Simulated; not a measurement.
# ZrS (rocksalt): exact exchange against the cheap answer, part 3 of 4

Aim: see how the gap and pressure of ZrS (rocksalt) move with the amount and range of exact exchange, and what each run costs.

DFT at several levels, plane waves, PAW. Earlier steps stand in the parts before.

## (4) PBE0 form (fraction 0.3)

input.yaml reads:

```yaml
crystal:
  lattice:
    - [0.0, 2.6250004535, 2.6250004535]
    - [2.6250004535, 0.0, 2.6250004535]
    - [2.6250004535, 2.6250004535, 0.0]
  atoms:
    - { symbol: Zr, position: [0.5, 0.5, 0.5] }
    - { symbol: S, position: [0.0, 0.0, 0.0] }
basis:
  ecutwfc: 420
  ecutrho_ratio: 4
kpoints:
  mp_grid: { grid: [6, 6, 6] }
hamiltonian:
  xc: { exchange: pbe, correlation: pbe, exx: { coeff: 0.3 } }
scf:
  occupations: { method: gaussian, width: 0.05 }
  n_extra_bands: 13
output:
  forces: true
  stress: true
  eigenvalues: true
  populations: true
  dos: { projected: true, de: 0.02 }
  write_density: true
  write_potential: true
  elf: true
  volumetric_format: npy
```

The run is started by

```
dft run input.yaml --threads 4 --pin off --max-ram 8192MiB --backend cpu --events-out ev --progress --plain --runs-dir out
```

What it wrote:

```text
Warning: output.stress: scf.convergence.dr2_threshold = 1e-7 eV (the SCF's general default) is looser than the 2e-10 eV advised for a printed stress (1e-10 eV for each atom of the cell: 2). What an SCF threshold leaves in a stress goes as its square root, and in the free energy as the threshold itself, and one threshold admits the most on a small cell: of the crystals measured, under no hybrid functional and no lock of the moments, on runs that ended without the residual-converged pass, on stresses that held no estimate of that error, the worst erred by over 100 MPa in a component at 1e-7 eV an atom and by under 5 at 1e-10. Set scf.convergence.dr2_threshold to 2e-10 eV or tighter. The threshold is an SCF's pass mark: one that does not reach it within its budget of iterations ends unconverged, or closes short of it on a stop that the run arms, and scf.convergence.dr2_threshold's page says what that costs each kind of run
Warning: output.stress: scf.exx.energy_threshold = 1e-6 eV is looser than the 2e-8 eV advised for a stress under a hybrid functional (1e-8 eV for each atom of the cell: 2). Every SCF of the exchange loop can meet its threshold on dr2 while the loop round them stops early: no threshold on dr2 bounds what that leaves in the stress. Set scf.exx.energy_threshold to 2e-8 eV or tighter. The threshold is the loop's pass mark: a loop that does not reach it within its budget of cycles ends unconverged, and scf.exx.energy_threshold's page has the law
Warning: RAYON_NUM_THREADS=4 ignored (pool sized by the plan → 4); use --threads N
scf.n_extra_bands = 13 over 9 filled bands (N_el = 18.0): the run solves 22 bands
Engine: dft, aarch64-unknown-linux-gnu
Pseudopotentials: kind: paw
Pseudopotential: Zr, paw, valence charge 12, recommended cutoff 420 eV (normal), Zr.paw
Pseudopotential: S, paw, valence charge 6, recommended cutoff 420 eV (normal), S.paw
Functional definition: unnamed
  parameter a_1 = 0.3
  exchange = (1 - a_1)*pbe_x + a_1*exact_x
  correlation = pbe_c
Crystal: 2 atoms, lattice volume = 36.176 Å³
Basis set: ecut = 420 eV, 725 PW (Γ), exchange–correlation on 50×50×50 points (8 copies of the dense FFT grid, shifted against one another)
Bands: 22, of which v1, the nominal top of the filled ones, is band 9 counted from 1 (8 counted from 0)
Symmetry: 48 space group operations
Space group: Fm-3m (ITA 225), of the structure as read, at distance tolerance 3.3e-5 Å
k-points: 16 of 216
Non-local potential: Zr, projectors of the file, l = 0: 3, l = 1: 2, l = 2: 2, l = 3: 2
Non-local potential: S, projectors of the file, l = 0: 2, l = 1: 2, l = 2: 2
PAW form: soft (Blöchl's): semilocal exchange-correlation on the pseudo side does not see the compensation charge
PAW frozen core: Zr, regenerated for the run's functional, and the local potential with it (the file was generated under x = pbe(κ = 0.804, μ = 0.2195149727645171), c = pbe(β = 0.06672455060314922))
PAW frozen core: S, regenerated for the run's functional, and the local potential with it (the file was generated under x = pbe(κ = 0.804, μ = 0.2195149727645171), c = pbe(β = 0.06672455060314922))
PAW one-centre angular grid: Zr, 590 points (default); XC on 64 Gauss nodes
PAW one-centre angular grid: S, 110 points (default); XC on 64 Gauss nodes
Initial density: superposition of atomic densities (neutral atoms: chi_scale 0, normalization atom), corrected by the library's trained network
Initial wavefunctions: pseudopotential atomic-orbital guess
Functional: x = pbe(κ = 0.804, μ = 0.2195149727645171), c = pbe(β = 0.06672455060314922), warm-up for x = 0.7 pbe(κ = 0.804, μ = 0.2195149727645171) + 0.3 exact, c = pbe(β = 0.06672455060314922)
SCF iter   1: F=—  HF=-5088.638984 eV  |F-HF|=—  |Δ(HF+E_count)|=         —  Δρ=3.29e-3  dr2=4.27e-3  ethr=1.77e-3  ⟨swp⟩=8.6  Hψ=1699  notcnv=0
preconditioner: auto → Kerker (q_TF=auto, 2.429 Å⁻¹)  [metal: Δε(μ)=0.048 eV  Ē_g=15.257 eV  σ=0.050 eV  W_gap=0.42  n_scr=14 (ndim 8)  ℏωp=19.5 eV  f_vac=0.000  D(μ)=3.93/eV (n_scr^D=58)]
SCF iter   2: F=—  HF=-5088.637508 eV  |F-HF|=—  |Δ(HF+E_count)|=   1.48e-3  Δρ=1.79e-3  dr2=1.24e-3  ethr=2.37e-5  ⟨swp⟩=3.2  Hψ=628  notcnv=0  defer=8
iter 3 solved again at ethr=2.43e-7 eV; its pass at ethr=6.88e-6 eV (dr2=4.38e-5 eV) is discarded
SCF iter   3: F=—  HF=-5088.637344 eV  |F-HF|=—  |Δ(HF+E_count)|=   1.64e-4  Δρ=3.53e-4  dr2=4.46e-5  ethr=2.43e-7  ⟨swp⟩=3.1  Hψ=1147  notcnv=0  defer=1
SCF iter   4: F=—  HF=-5088.637343 eV  |F-HF|=—  |Δ(HF+E_count)|=   1.44e-6  Δρ=6.73e-5  dr2=1.53e-6  ethr=2.43e-7  ⟨swp⟩=2.1  Hψ=508  notcnv=0  defer=1
SCF iter   5: F=—  HF=-5088.637343 eV  |F-HF|=—  |Δ(HF+E_count)|=   5.84e-7  Δρ=2.15e-5  dr2=1.13e-7  ethr=8.49e-9  ⟨swp⟩=2.9  Hψ=537  notcnv=0  defer=1
SCF iter   6: F=—  HF=-5088.637343 eV  |F-HF|=—  |Δ(HF+E_count)|=   6.42e-8  Δρ=3.64e-6  dr2=4.33e-9  ethr=6.27e-10  ⟨swp⟩=2.9  Hψ=532  notcnv=0  defer=1
SCF iter   7: F=-5088.637343 eV  HF=-5088.637343 eV  |F-HF|=6.00e-11  |Δ(HF+E_count)|=  7.38e-10  Δρ=5.79e-7  dr2=7.29e-11  ethr=2.41e-11  ⟨swp⟩=3.0  Hψ=553  notcnv=0  defer=1
SCF 1 converged in 7 iterations: F = -5088.637343 eV  dr2 = 7.29e-11
Initial density: handed on by an earlier stage of this run
Initial wavefunctions: those handed on with the density
Functional: x = 0.7 pbe(κ = 0.804, μ = 0.2195149727645171) + 0.3 exact, c = pbe(β = 0.06672455060314922)
Frozen-core exchange: fock
iter 1 solved again at ethr=3.21e-4 eV; its pass at ethr=1.00e-1 eV (dr2=5.78e-2 eV) is discarded
SCF iter   1: F=—  HF=-5091.860328 eV  |F-HF|=—  |Δ(HF+E_count)|=         —  Δρ=9.63e-3  dr2=6.24e-2  ethr=3.21e-4  ⟨swp⟩=4.4  Hψ=1536  notcnv=0
preconditioner: auto → none  [insulator: Δε(μ)=0.124 eV  Ē_g=18.149 eV  σ=0.050 eV  W_gap=0.58  n_scr=14 (ndim 8)  ℏωp=19.5 eV  f_vac=0.000  D(μ)=2.46/eV (n_scr^D=26)]
[... 5 lines left out ...]
SCF 2 converged in 6 iterations: F = -5091.835043 eV  dr2 = 6.91e-10
hybrid outer 1: dexx = +1.055e-2 eV, tail = 4.14e-3 eV
Frozen-core exchange: fock
SCF iter   1: F=—  HF=-5091.847025 eV  |F-HF|=—  |Δ(HF+E_count)|=         —  Δρ=1.07e-3  dr2=7.97e-4  ethr=1.15e-4  ⟨swp⟩=3.4  Hψ=729  notcnv=0
preconditioner: auto → none  [insulator: Δε(μ)=0.292 eV  Ē_g=18.090 eV  σ=0.050 eV  W_gap=0.58  n_scr=14 (ndim 8)  ℏωp=19.5 eV  f_vac=0.000  D(μ)=2.45/eV (n_scr^D=26)]
SCF iter   2: F=—  HF=-5091.846733 eV  |F-HF|=—  |Δ(HF+E_count)|=   2.93e-4  Δρ=1.80e-4  dr2=4.60e-5  ethr=4.02e-6  ⟨swp⟩=2.2  Hψ=506  notcnv=0
SCF iter   3: F=—  HF=-5091.846732 eV  |F-HF|=—  |Δ(HF+E_count)|=   1.10e-6  Δρ=2.39e-5  dr2=3.98e-5  ethr=3.14e-8  ⟨swp⟩=3.3  Hψ=749  notcnv=0
SCF iter   4: F=-5091.846926 eV  HF=-5091.846938 eV  |F-HF|=1.13e-5  |Δ(HF+E_count)|=   2.06e-4  Δρ=1.64e-4  dr2=1.62e-5  ethr=8.57e-10  ⟨swp⟩=5.1  Hψ=1140  notcnv=0
SCF 3 stopped early in 4 iterations: F = -5091.846926 eV  dr2 = 1.62e-5
hybrid outer 2: dexx = +2.440e-4 eV, tail = 3.64e-5 eV, Δε = 7.85e-2 eV (about 9.47e-3 eV left of the loop's levels)
Frozen-core exchange: fock
SCF iter   1: F=—  HF=-5091.846703 eV  |F-HF|=—  |Δ(HF+E_count)|=         —  Δρ=3.55e-5  dr2=9.69e-6  ethr=9.12e-7  ⟨swp⟩=3.7  Hψ=739  notcnv=0
preconditioner: auto → none  [insulator: Δε(μ)=0.291 eV  Ē_g=18.082 eV  σ=0.050 eV  W_gap=0.58  n_scr=14 (ndim 8)  ℏωp=19.5 eV  f_vac=0.000  D(μ)=2.45/eV (n_scr^D=26)]
SCF iter   2: F=—  HF=-5091.846703 eV  |F-HF|=—  |Δ(HF+E_count)|=   1.98e-7  Δρ=1.00e-5  dr2=9.10e-6  ethr=3.38e-9  ⟨swp⟩=2.8  Hψ=533  notcnv=0
SCF iter   3: F=—  HF=-5091.846933 eV  |F-HF|=—  |Δ(HF+E_count)|=   2.30e-4  Δρ=1.35e-5  dr2=8.08e-8  ethr=8.76e-11  ⟨swp⟩=4.7  Hψ=941  notcnv=0  defer=3
SCF iter   4: F=—  HF=-5091.846933 eV  |F-HF|=—  |Δ(HF+E_count)|=   1.80e-8  Δρ=2.36e-6  dr2=3.81e-8  ethr=8.76e-11  ⟨swp⟩=3.0  Hψ=596  notcnv=0
SCF iter   5: F=—  HF=-5091.846933 eV  |F-HF|=—  |Δ(HF+E_count)|=  5.64e-10  Δρ=3.38e-7  dr2=3.71e-8  ethr=6.78e-12  ⟨swp⟩=3.0  Hψ=663  notcnv=0
SCF iter   6: F=-5091.846934 eV  HF=-5091.846934 eV  |F-HF|=6.06e-10  |Δ(HF+E_count)|=   3.95e-7  Δρ=2.21e-6  dr2=1.60e-9  ethr=1.00e-12  ⟨swp⟩=4.3  Hψ=784  notcnv=0
SCF 4 converged in 6 iterations: F = -5091.846934 eV  dr2 = 1.60e-9
  Residual-converged pass: ⟨swp⟩=1.9  Hψ=402  notcnv=0  max |occ|·‖R‖ = 2.4e-6 eV (tolerance 2.4e-6 eV)  dr2=1.60e-9  dr2_onsite=5.79e-11  max |Δocc| = 5.9e-23
hybrid outer 3: dexx = +3.552e-7 eV, tail = 3.83e-9 eV, Δε = 5.99e-3 eV (about 1.49e-4 eV left of the loop's levels)
hybrid SCF converged: 3 outer / 16 inner (+7 warm-up), last move |dexx| = 3.55e-7 eV, tail = 3.83e-9 eV
Stability not checked: this state was not tested for a lower state beside it, because the functional holds exact exchange (a hybrid, or Hartree-Fock), whose exchange loop this test does not read (fock_operator; see scf.lower_state_search)
Free energy (F): -5091.846934 eV
Frozen-core exchange: fock
Harris-Foulkes:  -5091.846934 eV  (|F-HF|=6.06e-10)
Internal energy: -5091.843868 eV  (E = F + TS)
E sigma→0 (E₀):  -5091.845401 eV
Entropy (-TS):   -0.003066 eV (-1.533 meV/atom)
Fermi energy:    14.905967 eV
--- Per-component energies (eV) ---
  E_band       = -117.730440
  E_kinetic    = 442.525929
  E_local      = -691.752524  (includes V_loc(G=0)·N_el)
  E_nonlocal   = 105.911546
  E_hartree    = 216.380716
  E_xc         = -189.347564
  E_vxc        = -204.530484  (∫ρ·V_xc dr)
  E_exx        = -60.140838  (= α·E_x^exact, valence–valence)
  E_paw        = -3567.879347  (= ΣΔE_a)
  E_vpaw       = -82.364962  (= ΣTr[D̂ρ^β])
  E_aug_tail   = 0.000026  (compensation charges beyond the density's cutoff)
  E_ewald      = -1346.979234
  E_core_change = -0.562578  (= ΣΔE_core)
  E_smearing   = -0.003066  (= −TS)
  E_closure    = 0.000000  (closes the sum)
  Σ components = -5091.846934   (vs F -5091.846934, Δ=0.00e0)
--- Forces (eV/Å), atoms counted from 1 ---
  atom   1  Zr     0.00000000    -0.00000000     0.00000000
  atom   2  S     -0.00000000    -0.00000000    -0.00000000
  max |Σ_I F_I| component: 4.19e-29 eV/Å
--- Stress (GPa, compression-positive) ---
       -5.237501      -0.000000      -0.000000
       -0.000000      -5.237501      -0.000000
       -0.000000       0.000000      -5.237501
  P = ⅓ Tr σ = -5.2375 GPa (-52.375 kbar)
--- Band table (eV; the first three rows and the last of 16) ---
  k-point 0: bands = ["-40.4184", "-16.6939", "-16.6939", "-16.6939", "-4.0434", "9.9282", "9.9282", "9.9282", "12.7749", "12.7749", "12.7749", "14.1402", "14.1402", "17.4822", "22.6755", "28.5389", "28.5389", "28.5389", "32.7300", "32.7300", "32.7300", "33.2042"]
  k-point 1: bands = ["-40.4105", "-16.8071", "-16.7033", "-16.7033", "-3.6597", "8.1230", "8.8362", "8.8362", "13.4440", "13.5595", "13.5595", "16.2726", "16.2726", "18.9329", "23.7685", "26.7993", "27.0560", "27.0560", "30.5289", "30.5289", "33.6787", "35.4715"]
  k-point 2: bands = ["-40.3941", "-17.0238", "-16.7184", "-16.7184", "-2.7918", "5.7746", "7.6224", "7.6224", "14.6217", "15.7004", "15.7004", "19.3654", "19.3654", "19.7324", "23.8932", "23.8932", "24.3869", "28.3516", "28.3516", "28.8015", "33.9813", "35.3597"]
  k-point 15: bands = ["-40.3745", "-16.9851", "-16.8809", "-16.8386", "-2.8136", "6.8536", "7.3601", "7.5628", "12.6892", "16.7779", "17.2349", "18.1586", "18.4327", "21.4654", "23.6698", "25.2027", "26.7711", "27.8342", "28.3211", "29.2917", "32.6276", "34.3399"]
--- Löwdin populations: 2 sites ---
  site symbol       q [e]
     0     Zr     11.6112
     1      S      6.2178
  spilling = 0.009499 (of n_electrons = 18.000000)
```

It took 11 s on 4 threads of Arm Neoverse V1, shared host; peak memory 1.1 GiB.

This gives: volume 18.088 Å³/atom, pressure -5.24 GPa, a metal on this mesh.

States per cell in windows of 1 eV (zero at the Fermi level), total and by projection:

```csv
from,to,total,Zr 4d,S 3p,Zr 5s
-7,-6,1.30,0.26,1.00,0.00
-6,-5,0.14,0.02,0.11,0.00
-5,-4,0.02,0.02,0.00,0.00
-4,-3,0.17,0.15,0.02,0.00
-3,-2,0.39,0.32,0.04,0.00
-2,-1,0.64,0.52,0.06,0.01
-1,0,0.83,0.66,0.08,0.02
0,1,0.73,0.60,0.05,0.01
1,2,1.77,1.50,0.10,0.03
2,3,2.31,1.88,0.20,0.08
3,4,1.76,1.08,0.16,0.16
4,5,1.44,0.64,0.18,0.12
5,6,0.52,0.08,0.07,0.16
```

Below -7 eV the file holds 4.6 more states, down to its end at -10 eV.

The projection uses the shells of the potentials' files: it has no valence p orbitals on Zr, so such weight is missing from the shares.

The maps below are laid out on this run's own conventional cell (a, b, c = 5.250, 5.250, 5.250 Å).

Density in a lattice plane of the grid's cell (edges 5.25 and 5.25 Å, at 0.000 of the third edge), which holds Zr and S.

Ten even steps from ' ' (-0.04 e/Å³) to '@' (3.91 e/Å³):
```
....::::....  ..::++@@@@@@@@@@++::..  ....::::..
::::::::....    ..--**%%%%%%**--..    ....::::::
::::......        ..::--==--::..        ......::
......                ......                ....
..                      ..                      
....                ..........                ..
==--::..        ......::::::......        ..::--
%%%%**--..    ....::::::::::::::....    ..--**%%
@@@@@@++::..  ....::::......::::....  ..::++@@@@
**%%@@**::......::::::..  ..::::::......::**@@%%
@@@@@@++::..  ....::::......::::....  ..::++@@@@
%%%%**--..    ....::::::::::::::....    ..--**%%
==--::..        ......::::::......        ..::--
....                ..........                ..
..                      ..                      
......                ......                ....
::::......        ..::--==--::..        ......::
::::::::....    ..--**%%%%%%**--..    ....::::::
....::::....  ..::++@@@@@@@@@@++::..  ....::::..
  ..::::::......::**@@%%**%%@@**::......::::::..
```
Columns run along the first of these edges and rows up along the second, over one cell in 24 and 20 even steps from the bottom left corner. Atoms in the plane (fractional): Zr at (0.00, 0.50), Zr at (0.50, 0.00), S at (0.00, 0.00), S at (0.50, 0.50).

ELF in the same plane.

Values, 12 rows by 12 columns:
```
0.45 0.75 0.79 0.27 0.38 0.80 0.68 0.80 0.38 0.27 0.79 0.76
0.81 0.79 0.62 0.23 0.13 0.38 0.50 0.38 0.13 0.23 0.62 0.79
0.28 0.27 0.23 0.19 0.23 0.27 0.28 0.27 0.23 0.19 0.23 0.27
0.50 0.38 0.13 0.23 0.62 0.79 0.81 0.79 0.62 0.23 0.13 0.38
0.68 0.80 0.38 0.27 0.79 0.75 0.45 0.76 0.79 0.27 0.38 0.80
0.02 0.68 0.50 0.28 0.81 0.45 0.02 0.45 0.81 0.28 0.50 0.68
0.68 0.80 0.38 0.27 0.79 0.76 0.45 0.75 0.79 0.27 0.38 0.80
0.50 0.38 0.13 0.23 0.62 0.79 0.81 0.79 0.62 0.23 0.13 0.38
0.28 0.27 0.23 0.19 0.23 0.27 0.28 0.27 0.23 0.19 0.23 0.27
0.81 0.79 0.62 0.23 0.13 0.38 0.50 0.38 0.13 0.23 0.62 0.79
0.45 0.76 0.79 0.27 0.38 0.80 0.68 0.80 0.38 0.27 0.79 0.75
0.02 0.45 0.81 0.28 0.50 0.68 0.02 0.68 0.50 0.28 0.81 0.45
```
Columns run along the first of these edges and rows up along the second, over one cell in 12 and 12 even steps from the bottom left corner. Atoms in the plane (fractional): Zr at (0.00, 0.50), Zr at (0.50, 0.00), S at (0.00, 0.00), S at (0.50, 0.50).

Both are smooth fields of the valence electrons: close to the nuclei they are not physical.

Outside the cores ELF peaks at 0.84 in the shell around S, 0.8 Å from S.

(Continued in part 4 of 4.)
